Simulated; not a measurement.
# Zn started in the widest void in perovskite CsCaF3, 41 atoms, charge +2

Wanted: geometry and frontier levels of the defect cell, compared across PBEsol and HSE06.

All numbers are computed with an electronic-structure code (PAW, plane waves).

## 1. The starting cell

41 atoms (8 Cs, 8 Ca, 24 F, 1 Zn); a = 8.989 Å, b = 8.989 Å, c = 8.989 Å, α = 90.00°, β = 90.00°, γ = 90.00°. All atoms were shaken off their sites by about 0.02 Å along each axis. Defect site 1: (0.250, 0.500, 0.500).

The runs, in order: (2) PBEsol relaxation at the single k point (¼, ¼, ¼), on 8 threads of Intel Xeon Platinum 8488C; (3) HSE06 single point at the single k point (¼, ¼, ¼), on 8 threads of Intel Xeon Platinum 8488C.

## 2. PBEsol relaxation in the fixed cell

in.yaml reads:

```yaml
crystal:
  lattice:
    - [8.988828, 0.000000, 0.000000]
    - [0.000000, 8.988828, 0.000000]
    - [0.000000, 0.000000, 8.988828]
  atoms:
    - { symbol: Cs, position: [0.999948, 0.998812, 0.996032] }
    - { symbol: Cs, position: [0.002864, 0.999464, 0.498226] }
    - { symbol: Cs, position: [0.002864, 0.498964, 0.999560] }
    - { symbol: Cs, position: [0.997979, 0.500306, 0.496114] }
    - { symbol: Cs, position: [0.498796, 0.001426, 0.001078] }
    - { symbol: Cs, position: [0.493698, 0.998376, 0.499057] }
    - { symbol: Cs, position: [0.499978, 0.499279, 0.996998] }
    - { symbol: Cs, position: [0.498407, 0.501891, 0.501664] }
    - { symbol: Ca, position: [0.248022, 0.250487, 0.251002] }
    - { symbol: Ca, position: [0.248442, 0.249905, 0.747976] }
    - { symbol: Ca, position: [0.252610, 0.749939, 0.249120] }
    - { symbol: Ca, position: [0.246441, 0.749056, 0.748853] }
    - { symbol: Ca, position: [0.746192, 0.248093, 0.254516] }
    - { symbol: Ca, position: [0.751773, 0.247681, 0.750501] }
    - { symbol: Ca, position: [0.747179, 0.748954, 0.248672] }
    - { symbol: Ca, position: [0.745730, 0.754089, 0.751955] }
    - { symbol: F, position: [0.250681, 0.248360, 0.002487] }
    - { symbol: F, position: [0.248429, 0.250911, 0.500277] }
    - { symbol: F, position: [0.249673, 0.746969, 0.995192] }
    - { symbol: F, position: [0.246942, 0.744841, 0.502056] }
    - { symbol: F, position: [0.747779, 0.252592, 0.000576] }
    - { symbol: F, position: [0.747199, 0.250806, 0.501554] }
    - { symbol: F, position: [0.748160, 0.751690, 0.997823] }
    - { symbol: F, position: [0.751502, 0.751397, 0.498791] }
    - { symbol: F, position: [0.998859, 0.249634, 0.250580] }
    - { symbol: F, position: [0.997367, 0.246905, 0.751719] }
    - { symbol: F, position: [0.999057, 0.750218, 0.250273] }
    - { symbol: F, position: [0.999028, 0.751105, 0.747886] }
    - { symbol: F, position: [0.495250, 0.249213, 0.249176] }
    - { symbol: F, position: [0.499539, 0.250248, 0.747627] }
    - { symbol: F, position: [0.499935, 0.749675, 0.250179] }
    - { symbol: F, position: [0.500271, 0.745018, 0.750626] }
    - { symbol: F, position: [0.248809, 0.995204, 0.248086] }
    - { symbol: F, position: [0.247881, 0.999375, 0.749901] }
    - { symbol: F, position: [0.247609, 0.499787, 0.250749] }
    - { symbol: F, position: [0.248350, 0.498505, 0.751538] }
    - { symbol: F, position: [0.750708, 0.999695, 0.254670] }
    - { symbol: F, position: [0.750623, 0.000488, 0.750029] }
    - { symbol: F, position: [0.750572, 0.501059, 0.253172] }
    - { symbol: F, position: [0.750821, 0.499163, 0.749374] }
    - { symbol: Zn, position: [0.246013, 0.497886, 0.497674] }
  symmetry: { detect: false }
kpoints:
  mp_grid: { grid: [1, 1, 1], shift: [0.25, 0.25, 0.25] }
hamiltonian:
  xc: pbesol
total_charge: 2
scf:
  occupations: { method: fermi_dirac, width: 0.01 }
relax:
  f_tol: 0.03
  max_steps: 80
  escape_saddle: false
  adjacent_minimum: "off"
output:
  forces: true
  eigenvalues: true
  populations: true
  charged_corrections: { epsilon: 8 }
  write_density: true
  write_potential: true
  elf: true
  volumetric_format: npy
```

Command:

```console
dft run in.yaml --threads 8 --pin off --max-ram 13300MiB --runs-dir r --events-out ev --progress --plain
```

Log:

```text
Pseudopotentials: kind: paw
Functional definition: PBEsol
  exchange = pbesol_x
  correlation = pbesol_c
Crystal: 41 atoms, lattice volume = 726.289 Å³
Basis set: ecut = 420 eV, 14147 PW (Γ), exchange–correlation on 128×128×128 points (8 copies of the dense FFT grid, shifted against one another)
Bands: 206, of which v1, the nominal top of the filled ones, is band 165 counted from 1 (164 counted from 0)
Symmetry: 1 space group operations
k-points: 1
Non-local potential: Cs, projectors of the file, l = 0: 3, l = 1: 2, l = 2: 2, l = 3: 2
Non-local potential: Ca, projectors of the file, l = 0: 3, l = 1: 2, l = 2: 2
Non-local potential: F, projectors of the file, l = 0: 2, l = 1: 2, l = 2: 1
Non-local potential: Zn, projectors of the file, l = 0: 2, l = 1: 2, l = 2: 3, l = 3: 1
PAW form: soft (Blöchl's): semilocal exchange-correlation on the pseudo side does not see the compensation charge
PAW frozen core: Cs, regenerated for the run's functional, and the local potential with it (the file was generated under x = pbe(κ = 0.804, μ = 0.2195149727645171), c = pbe(β = 0.06672455060314922))
PAW frozen core: Ca, regenerated for the run's functional, and the local potential with it (the file was generated under x = pbe(κ = 0.804, μ = 0.2195149727645171), c = pbe(β = 0.06672455060314922))
PAW frozen core: F, regenerated for the run's functional, and the local potential with it (the file was generated under x = pbe(κ = 0.804, μ = 0.2195149727645171), c = pbe(β = 0.06672455060314922))
PAW frozen core: Zn, regenerated for the run's functional, and the local potential with it (the file was generated under x = pbe(κ = 0.804, μ = 0.2195149727645171), c = pbe(β = 0.06672455060314922))
PAW one-centre angular grid: Cs, 194 points (default); XC on 64 Gauss nodes
PAW one-centre angular grid: Ca, 110 points (default); XC on 64 Gauss nodes
PAW one-centre angular grid: F, 110 points (default); XC on 64 Gauss nodes
PAW one-centre angular grid: Zn, 590 points (default); XC on 64 Gauss nodes
Initial density: superposition of atomic densities (neutral atoms scaled as one to the charged cell's electrons: chi_scale 0, normalization atom), corrected by the library's trained network
Initial wavefunctions: pseudopotential atomic-orbital guess
Functional: x = pbesol(κ = 0.804, μ = 0.12345679012345678), c = pbesol(β = 0.046)
SCF iter   1: F=—  HF=-81609.106542 eV  |F-HF|=—  |Δ(HF+E_count)|=         —  Δρ=1.57e-2  dr2=6.28e0  ethr=1.77e-3  ⟨swp⟩=10.0  Hψ=1093  notcnv=0
preconditioner: auto → Resta (q_TF=auto, 2.392 Å⁻¹)  ε∞=3.2  [insulator: Δε(μ)=6.050 eV  Ē_g=16.480 eV  σ=0.010 eV  W_gap=1.00  n_scr=170 (ndim 8)  ℏωp=24.4 eV  f_vac=0.029  D(μ)=0.00/eV (n_scr^D=0)  ε∞_Penn≈3.2]
SCF iter   2: F=—  HF=-81607.296541 eV  |F-HF|=—  |Δ(HF+E_count)|=    1.81e0  Δρ=9.52e-3  dr2=1.62e0  ethr=1.77e-3  ⟨swp⟩=3.0  Hψ=343  notcnv=0  defer=37
SCF iter   3: F=—  HF=-81606.723635 eV  |F-HF|=—  |Δ(HF+E_count)|=   5.73e-1  Δρ=6.95e-3  dr2=3.57e-1  ethr=4.90e-4  ⟨swp⟩=5.0  Hψ=350  notcnv=0  defer=36
SCF iter   4: F=—  HF=-81606.581120 eV  |F-HF|=—  |Δ(HF+E_count)|=   1.43e-1  Δρ=1.90e-3  dr2=3.43e-2  ethr=1.08e-4  ⟨swp⟩=4.0  Hψ=349  notcnv=0  defer=36
SCF iter   5: F=—  HF=-81606.573521 eV  |F-HF|=—  |Δ(HF+E_count)|=   7.60e-3  Δρ=1.47e-3  dr2=9.79e-3  ethr=1.04e-5  ⟨swp⟩=3.0  Hψ=400  notcnv=0  defer=36
SCF iter   6: F=—  HF=-81606.566995 eV  |F-HF|=—  |Δ(HF+E_count)|=   6.53e-3  Δρ=3.02e-4  dr2=6.18e-4  ethr=2.97e-6  ⟨swp⟩=3.0  Hψ=336  notcnv=0  defer=36
SCF iter   7: F=—  HF=-81606.567218 eV  |F-HF|=—  |Δ(HF+E_count)|=   2.22e-4  Δρ=7.99e-5  dr2=3.66e-5  ethr=1.87e-7  ⟨swp⟩=2.0  Hψ=394  notcnv=0  defer=36
SCF iter   8: F=-81606.567235 eV  HF=-81606.567238 eV  |F-HF|=2.70e-6  |Δ(HF+E_count)|=   2.01e-5  Δρ=4.30e-5  dr2=8.17e-6  ethr=6.82e-9  ⟨swp⟩=22.0  Hψ=2380  notcnv=0
SCF 1 converged in 8 iterations: F = -81606.567235 eV  dr2 = 8.17e-6
relax step   1: F+E_penalty+E_count = -81606.56723496 eV  Δ(F+E_penalty+E_count) = +0.000e0 eV  max|allowed force component| = 6.312e0 eV/Å  Δτ_max = 0.0000 Å  (8 SCF iters, dr2 threshold 2.25e-5 eV, accepted)
[... 12 lines left out ...]
relax step   2: F+E_penalty+E_count = -81609.35043854 eV  Δ(F+E_penalty+E_count) = -2.783e0 eV  max|allowed force component| = 2.842e0 eV/Å  Δτ_max = 0.1950 Å  (7 SCF iters, dr2 threshold 1.00e-4 eV, accepted)
[... 2 lines left out ...]
relax step   3: F+E_penalty+E_count = -81611.05392014 eV  Δ(F+E_penalty+E_count) = -1.703e0 eV  max|allowed force component| = 8.967e-1 eV/Å  Δτ_max = 0.1932 Å  (7 SCF iters, dr2 threshold 1.00e-4 eV, accepted)
[... 1 line left out ...]
relax step   4: F+E_penalty+E_count = -81611.14812048 eV  Δ(F+E_penalty+E_count) = -9.420e-2 eV  max|allowed force component| = 5.824e-1 eV/Å  Δτ_max = 0.1246 Å  (6 SCF iters, dr2 threshold 8.01e-5 eV, accepted)
[... 3 lines left out ...]
relax step   5: F+E_penalty+E_count = -81611.25273235 eV  Δ(F+E_penalty+E_count) = -1.046e-1 eV  max|allowed force component| = 1.481e-1 eV/Å  Δτ_max = 0.0721 Å  (6 SCF iters, dr2 threshold 3.38e-5 eV, accepted)
[... 8 lines left out ...]
relax step   6: F+E_penalty+E_count = -81611.25673150 eV  Δ(F+E_penalty+E_count) = -3.999e-3 eV  max|allowed force component| = 5.125e-2 eV/Å  Δτ_max = 0.0241 Å  (6 SCF iters, dr2 threshold 1.42e-6 eV, accepted)
[... 9 lines left out ...]
relax step   7: F+E_penalty+E_count = -81611.25738855 eV  Δ(F+E_penalty+E_count) = -6.571e-4 eV  max|allowed force component| = 1.352e-2 eV/Å  Δτ_max = 0.0085 Å  (7 SCF iters, accepted)
SCF converged after 7 iterations
Free energy (F): -81611.257389 eV
Harris-Foulkes:  -81611.257389 eV  (|F-HF|=9.72e-9)
Internal energy: -81611.257389 eV  (E = F + TS)
E sigma→0 (E₀):  -81611.257389 eV
Fermi energy:    6.028880 eV
--- Per-component energies (eV) ---
  E_band       = -1916.466589
  E_kinetic    = 8453.862518
  E_local      = -25380.049602  (includes V_loc(G=0)·N_el)
  E_nonlocal   = 3155.683983
  E_hartree    = 9699.723669
  E_xc         = -4500.403220
  E_vxc        = -4870.993589  (∫ρ·V_xc dr)
  E_paw        = -53004.096784  (= ΣΔE_a)
  E_vpaw       = -2674.465139  (= ΣTr[D̂ρ^β])
  E_aug_tail   = 0.048483  (compensation charges beyond the density's cutoff)
  E_ewald      = -20039.946049
  E_core_change = 3.919613  (= ΣΔE_core)
  E_smearing   = -0.000000  (= −TS)
  E_closure    = -0.000000  (closes the sum)
  E_deformation_potential = 29.867597  (in the stress; not in F)
  Σ components = -81611.257389   (vs F -81611.257389, Δ=0.00e0)
--- Forces (eV/Å), atoms counted from 1 ---
  atom   1  Cs    -0.00062980     0.00029825     0.00022584
  atom   2  Cs     0.00047391     0.00089188    -0.00050070
  atom   3  Cs     0.00097300    -0.00056926     0.00169620
  atom   4  Cs    -0.00708315     0.00144442     0.00428420
  atom   5  Cs     0.00003898     0.00000951    -0.00051450
  atom   6  Cs    -0.00129839    -0.00001510     0.00027937
  atom   7  Cs    -0.00107090    -0.00017430    -0.00045864
  atom   8  Cs     0.00747673    -0.00167565    -0.00354621
  atom   9  Ca    -0.00268876     0.00131297     0.00275313
  atom  10  Ca    -0.00133551     0.00161114    -0.00259486
  atom  11  Ca    -0.00124716    -0.00211943     0.00288717
  atom  12  Ca     0.00053320    -0.00295005    -0.00292059
  atom  13  Ca     0.00231384     0.01213398     0.01270325
  atom  14  Ca    -0.00073951     0.01192586    -0.01352168
  atom  15  Ca     0.00000122    -0.01175313     0.01254257
  atom  16  Ca    -0.00260362    -0.01224114    -0.01314394
  atom  17  F      0.00032576    -0.00272929    -0.00043058
  atom  18  F      0.00199366    -0.00353121    -0.00005620
  atom  19  F      0.00073428     0.00280601     0.00003271
  atom  20  F     -0.00061930     0.00216218    -0.00028689
  atom  21  F      0.00038849    -0.00108901    -0.00021021
  atom  22  F      0.00128433    -0.00080674    -0.00087726
  atom  23  F     -0.00046636     0.00090337     0.00004658
  atom  24  F     -0.00020981     0.00065762     0.00004755
  atom  25  F     -0.00065058    -0.00085831    -0.00084011
  atom  26  F      0.00115949    -0.00029268     0.00100019
  atom  27  F      0.00061775     0.00093083    -0.00028619
  atom  28  F      0.00150247     0.00085727     0.00101819
  atom  29  F     -0.00075201    -0.00054929    -0.00075215
  atom  30  F     -0.00013273    -0.00089574     0.00127565
  atom  31  F     -0.00036141     0.00077086    -0.00105701
  atom  32  F      0.00059944     0.00132028     0.00154389
  atom  33  F      0.00021399     0.00077651    -0.00302494
  atom  34  F      0.00065543     0.00073877     0.00310680
  atom  35  F      0.00301219     0.00076979    -0.00342538
  atom  36  F     -0.00067613     0.00074585     0.00258519
  atom  37  F     -0.00050931    -0.00019892    -0.00127981
  atom  38  F     -0.00124656    -0.00018636     0.00142406
  atom  39  F      0.00169046    -0.00048840    -0.00085517
  atom  40  F     -0.00202119     0.00016626     0.00103027
  atom  41  Zn     0.00038297    -0.00009347     0.00010802
  max |Σ_I F_I| component: 2.94e-5 eV/Å
--- Charged-cell corrections in eV (Makov–Payne, q = +2.000 e, ε = 8.000) ---
  F (periodic)     = -81611.257389  (uncorrected; the corrections below are reported, never added to it)
  E_corr1          = +1.136302  (monopole, q²α_M/2εL)
  F Makov-Payne    = -81610.121087  (F + E_corr1; no measured alignment; for a localised charge, not one spread in a band: unchecked)
--- Band table (eV) ---
  k-point 0: bands = [... 153 lower levels ..., "2.9021", "2.9096", "2.9189", "2.9524", "2.9565", "2.9872", "3.0086", "3.0378", "3.0649", "3.0729", "3.0739", "3.0833", "8.9679", "10.7833", "10.9834", "11.3214", "11.4923", "11.6084", "11.7158", "11.7604", "11.8018", "11.8225", "11.8484", "11.8982", ... 29 higher levels ...]
--- Relaxed structure (7 steps of the walk, 7 accepted, 0 SCFs on fresh bases) ---
  F+E_penalty+E_count = -81611.25738855 eV   max|allowed force component| = 1.352e-2 eV/Å
  atoms:
    - { symbol: Cs, position: [0.991494890905551, 0.9994916102266996, 0.9998977905431857] }
    - { symbol: Cs, position: [-0.010359435238116927, 0.999403571924315, 0.4997351280664095] }
[... 1 atom left out ...]
    - { symbol: Cs, position: [0.943917768027132, 0.49851667857201004, 0.49862753901818063] }
[... 3 atoms left out ...]
    - { symbol: Cs, position: [0.5536462469298634, 0.5003531383275717, 0.5009629904279407] }
[... 1 atom left out ...]
    - { symbol: Ca, position: [0.24888057910623743, 0.24186016374534297, 0.7574565974109558] }
[... 1 atom left out ...]
    - { symbol: Ca, position: [0.2490527905510554, 0.7570801745359923, 0.7574616357083489] }
[... 5 atoms left out ...]
    - { symbol: F, position: [0.2485826413046943, 0.2842009532210067, 0.4998652158197655] }
[... 1 atom left out ...]
    - { symbol: F, position: [0.2489815599257079, 0.7147937496577891, 0.49986424046278216] }
[... 14 atoms left out ...]
    - { symbol: F, position: [0.24848412435261333, 0.49944947351931795, 0.28459634310764426] }
    - { symbol: F, position: [0.248978757052232, 0.49946109074072154, 0.7151944143971691] }
[... 4 atoms left out ...]
    - { symbol: Zn, position: [0.24875689239232476, 0.4994984341438281, 0.4998990472590624] }
--- Löwdin populations: 41 sites ---
  site symbol       q [e]
     0     Cs      8.0951
     1     Cs      8.0993
     2     Cs      8.0993
     3     Cs      8.0608
     4     Cs      8.0951
     5     Cs      8.0993
     6     Cs      8.0993
     7     Cs      8.0609
     8     Ca      8.2497
     9     Ca      8.2486
    10     Ca      8.2486
    11     Ca      8.2497
    12     Ca      8.2594
    13     Ca      8.2600
    14     Ca      8.2600
    15     Ca      8.2594
    16      F      7.7593
    17      F      7.7092
    18      F      7.7593
    19      F      7.7092
    20      F      7.7611
    21      F      7.7617
    22      F      7.7611
    23      F      7.7617
    24      F      7.7618
    25      F      7.7617
    26      F      7.7617
    27      F      7.7615
    28      F      7.7615
    29      F      7.7617
    30      F      7.7617
    31      F      7.7618
    32      F      7.7593
    33      F      7.7593
    34      F      7.7092
    35      F      7.7092
    36      F      7.7611
    37      F      7.7611
    38      F      7.7617
    39      F      7.7617
    40     Zn     10.5403
  spilling = 0.008051 (of n_electrons = 330.000000)
```

Wall time 25 s (8 threads of Intel Xeon Platinum 8488C, shared host); peak memory 1.3 GiB.

The walk:

```csv
accepted step,energy change (eV),largest force component (eV/Å),SCF cycles
1,0.000,6.312,8
2,-2.783,2.842,7
3,-4.487,0.897,7
4,-4.581,0.582,6
5,-4.685,0.148,6
6,-4.689,0.051,6
7,-4.690,0.014,7
```

Largest shifts, less the median shift:

```csv
atom,shift (Å),dx,dy,dz
Cs4,0.492,-0.492,-0.014,0.014
Cs8,0.491,0.491,-0.012,-0.014
F36,0.335,0.000,0.011,-0.335
F18,0.302,-0.004,0.301,-0.012
F35,0.296,0.002,-0.001,0.296
F20,0.270,0.013,-0.268,-0.028
Cs3,0.125,-0.125,0.006,-0.007
Cs2,0.125,-0.125,0.002,0.005
```

Neighbours of the placed atom Zn41, before and after:

```csv
atom,before (Å),after (Å),own shift (Å)
F36,2.282,1.935,0.327
F20,2.220,1.935,0.271
F18,2.220,1.935,0.299
F35,2.220,1.935,0.304
Cs4,2.230,2.740,0.487
Cs8,2.269,2.741,0.497
Ca12,3.193,3.274,0.108
Ca10,3.167,3.275,0.112
```

Top filled level 3.083 eV, lowest empty level 8.968 eV: 5.88 eV apart at the single k point (¼, ¼, ¼).

Density in a lattice plane of the grid's cell (edges 8.99 and 8.99 Å, at 0.248 of the third edge), which holds Ca and F and Zn.

Ten even steps from '0' (0.01 e/Å³) to '9' (41.81 e/Å³):
```
000000100000000000100000
000000000000000000000000
000000000000000000000000
000000100000000000100000
210001100000100001110001
100000000001210000000000
000000000000000000000000
000000000000000000000000
000000010000100001000000
000000121002920012100000
000000010000100001000000
000000000000000000000000
000000000000000000000000
100000000001210000000000
210001100000100001110001
000000100000000000100000
000000000000000000000000
000000000000000000000000
000000100000000000100000
000001220000000002200000
```
Columns run along the first of these edges and rows up along the second, over one cell in 24 and 20 even steps from the bottom left corner. Atoms in the plane (fractional): Ca at (0.24, 0.24), Ca at (0.24, 0.76), Ca at (0.76, 0.24), Ca at (0.76, 0.76), F at (0.26, 1.00), F at (0.28, 0.50), F at (0.74, 1.00), F at (0.71, 0.50), F at (1.00, 0.26), F at (1.00, 0.74), F at (0.50, 0.28), F at (0.50, 0.72), Zn at (0.50, 0.50).

ELF in the same plane.

Values, 12 rows by 12 columns:
```
0.02 0.01 0.27 0.65 0.50 0.02 0.01 0.02 0.50 0.65 0.26 0.01
0.69 0.26 0.46 0.77 0.27 0.10 0.44 0.09 0.28 0.77 0.45 0.27
0.50 0.64 0.77 0.77 0.66 0.66 0.69 0.64 0.67 0.77 0.76 0.65
0.79 0.49 0.29 0.67 0.10 0.58 0.74 0.57 0.10 0.67 0.27 0.51
0.10 0.02 0.10 0.65 0.57 0.10 0.12 0.09 0.58 0.65 0.09 0.02
0.01 0.01 0.45 0.69 0.74 0.12 0.00 0.12 0.74 0.70 0.43 0.01
0.09 0.02 0.10 0.66 0.57 0.10 0.12 0.09 0.58 0.65 0.10 0.02
0.79 0.49 0.28 0.66 0.09 0.58 0.74 0.57 0.10 0.66 0.27 0.51
0.50 0.64 0.77 0.77 0.66 0.66 0.69 0.64 0.67 0.77 0.76 0.65
0.69 0.26 0.47 0.77 0.27 0.10 0.44 0.10 0.29 0.77 0.45 0.27
0.02 0.01 0.27 0.64 0.49 0.02 0.01 0.02 0.50 0.64 0.26 0.01
0.01 0.02 0.70 0.50 0.79 0.09 0.01 0.10 0.79 0.51 0.69 0.02
```
Columns run along the first of these edges and rows up along the second, over one cell in 12 and 12 even steps from the bottom left corner. Atoms in the plane (fractional): Ca at (0.24, 0.24), Ca at (0.24, 0.76), Ca at (0.76, 0.24), Ca at (0.76, 0.76), F at (0.26, 1.00), F at (0.28, 0.50), F at (0.74, 1.00), F at (0.71, 0.50), F at (1.00, 0.26), F at (1.00, 0.74), F at (0.50, 0.28), F at (0.50, 0.72), Zn at (0.50, 0.50).

Both are smooth fields of the valence electrons: close to the nuclei they are not physical.

Outside the cores ELF peaks at 0.83 in the shell around F, 0.6 Å from F.

(Continued in part 2 of 2.)
